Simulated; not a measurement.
This session for a geometry optimisation of C3H4SeSi, SMILES C=C1[SiH2]C1=[Se] with the DFT code, driven from Python holds a mistake.

Run as a notebook:

```python
import dft as az
import numpy as np
```

```python
geometry_ang = [
    ('C', (0.9901, 1.1441, -0.75)),
    ('C', (0.174, 0.2613, -0.2037)),
    ('Si', (-0.1139, -0.8539, 1.0932)),
    ('C', (-1.0724, -0.5993, -0.251)),
    ('Se', (-2.6676, -0.8984, -1.3229)),
    ('H', (0.6384, 1.6665, -1.6929)),
    ('H', (1.8956, 1.4858, -0.2856)),
    ('H', (-0.4971, -0.1962, 2.3426)),
    ('H', (0.7413, -2.0563, 1.0531)),
]
geometry = az.Crystal.molecule()
for symbol, xyz in geometry_ang:
    geometry = geometry.atom(symbol, xyz)

base = (
    geometry.calculation()
    .basis(gaussian='def2-SVP')
    .functional('b3lyp')  # exchange and correlation
)
symbols = [site.symbol for site in geometry.cartesian_sites]
start = np.array([site.position_ang for site in geometry.cartesian_sites], dtype=float)
def progress(event):
    if event['event'] == 'relax_step':
        row = event['data']
        print(f'step {row["step"]:3d}  E = {row["lagrangian_ev"]:.6f} eV  max force {row["allowed_force_max_ev_ang"]:.4f} eV/A')
```

```python
summary = base.relax(force_tolerance=0.01, max_steps=30).session().plan().execute(on_event=progress).report
end = np.array(summary['positions_ang'])
```

    step   1  E = -76387.626496 eV  max force 6.2977 eV/A
    step   2  E = -76388.660627 eV  max force 3.0980 eV/A
    step   3  E = -76388.772690 eV  max force 2.0087 eV/A
    step   4  E = -76388.982202 eV  max force 0.6581 eV/A
    step   5  E = -76389.009039 eV  max force 0.3485 eV/A
    step   6  E = -76389.016619 eV  max force 0.1752 eV/A
    step   7  E = -76389.020307 eV  max force 0.1085 eV/A
    step   8  E = -76389.021006 eV  max force 0.0530 eV/A
    step   9  E = -76389.021122 eV  max force 0.0244 eV/A
    step  10  E = -76389.021280 eV  max force 0.0042 eV/A

```python
for key in ('converged', 'total_energy', 'reference_energy_ev', 'n_frozen', 'n_occupied', 'n_virtual'):
    print(f'{key:22s} {summary[key]}')
```

    converged              True
    Traceback (most recent call last):
      File "<cell 4>", line 2, in <module>
        print(f'{key:22s} {summary[key]}')
                           ~~~~~~~^^^^^
    KeyError: 'total_energy'

What is wrong, and how is it mended?

The fault: the report has no such key (the free energy stands under free_energy_ev). The cap on steps that the faulty run carried goes too. Mended:

```diff
--- before
+++ after
@@
 # %%
-summary = base.relax(force_tolerance=0.01, max_steps=30).session().plan().execute(on_event=progress).report
+summary = base.relax(force_tolerance=0.01).session().plan().execute(on_event=progress).report
 end = np.array(summary['positions_ang'])
@@
 # %%
-for key in ('converged', 'total_energy', 'reference_energy_ev', 'n_frozen', 'n_occupied', 'n_virtual'):
+for key in ('converged', 'free_energy_ev', 'reference_energy_ev', 'n_frozen', 'n_occupied', 'n_virtual'):
     print(f'{key:22s} {summary[key]}')
```

Run as a notebook:

(earlier cells as before)

```python
summary = base.relax(force_tolerance=0.01).session().plan().execute(on_event=progress).report
end = np.array(summary['positions_ang'])
```

    step   1  E = -76387.626496 eV  max force 6.2977 eV/A
    step   2  E = -76388.660627 eV  max force 3.0980 eV/A
    step   3  E = -76388.772690 eV  max force 2.0087 eV/A
    step   4  E = -76388.982202 eV  max force 0.6581 eV/A
    step   5  E = -76389.009039 eV  max force 0.3485 eV/A
    step   6  E = -76389.016619 eV  max force 0.1752 eV/A
    step   7  E = -76389.020307 eV  max force 0.1085 eV/A
    step   8  E = -76389.021006 eV  max force 0.0530 eV/A
    step   9  E = -76389.021122 eV  max force 0.0244 eV/A
    step  10  E = -76389.021280 eV  max force 0.0042 eV/A

```python
for key in ('converged', 'free_energy_ev', 'reference_energy_ev', 'n_frozen', 'n_occupied', 'n_virtual'):
    print(f'{key:22s} {summary[key]}')
```

    converged              True
    free_energy_ev         -76389.02153762078
    reference_energy_ev    -76389.02153762078
    n_frozen               0
    n_occupied             [35, 35]
    n_virtual              [77, 77]

```python
print('bond        before    after (A)')
for i, j in [(0, 1), (0, 5), (0, 6), (1, 2), (1, 3), (2, 3), (2, 7), (2, 8), (3, 4)]:
    d0, d1 = (np.linalg.norm(xyz[i] - xyz[j]) for xyz in (start, end))
    print(f'{symbols[i]}{i}-{symbols[j]}{j}'.ljust(10), f'{d0:8.4f} {d1:8.4f}')
with open('c3h4sesi_opt.xyz', 'w') as handle:
    handle.write(f'{len(symbols)}\nrelaxed C3H4SeSi\n')
    handle.writelines(f'{s:2s} {x:11.6f} {y:11.6f} {z:11.6f}\n' for s, (x, y, z) in zip(symbols, end))
```

    bond        before    after (A)
    C0-C1        1.3205   1.3467
    C0-H5        1.1339   1.0975
    C0-H6        1.0735   1.0944
    C1-Si2       1.7345   1.8568
    C1-C3        1.5154   1.4463
    Si2-C3       1.6705   1.8759
    Si2-H7       1.4630   1.4855
    Si2-H8       1.4761   1.4854
    C3-Se4       1.9450   1.7704

`c3h4sesi_opt.xyz`, as written:
```text
9
relaxed C3H4SeSi
C     0.875923    1.189281   -0.855393
C     0.211683    0.244654   -0.162465
Si   -0.082440   -0.942219    1.234803
C    -1.026523   -0.485903   -0.320623
Se   -2.365474   -0.587504   -1.474444
H     0.467688    1.579952   -1.796241
H     1.831683    1.596430   -0.511205
H    -0.514407   -0.432275    2.561466
H     0.690267   -2.208816    1.306902
```

Total energies depend on the basis set; only differences at equal settings carry meaning. The end point is the stationary point reached from this start; no frequency run checks that it is a minimum, and the basis set is modest. b3lyp holds the VWN-RPA fit, as in Gaussian; the form of ORCA and Turbomole is b3lyp5. Hardware and time: 78 s on 1 thread of Intel(R) Xeon(R) Platinum 8375C CPU @ 2.90GHz (Ice Lake), on a shared host, peak memory 0.35 GiB.

(Lines on the test bed's own set-up are left out of the output.)
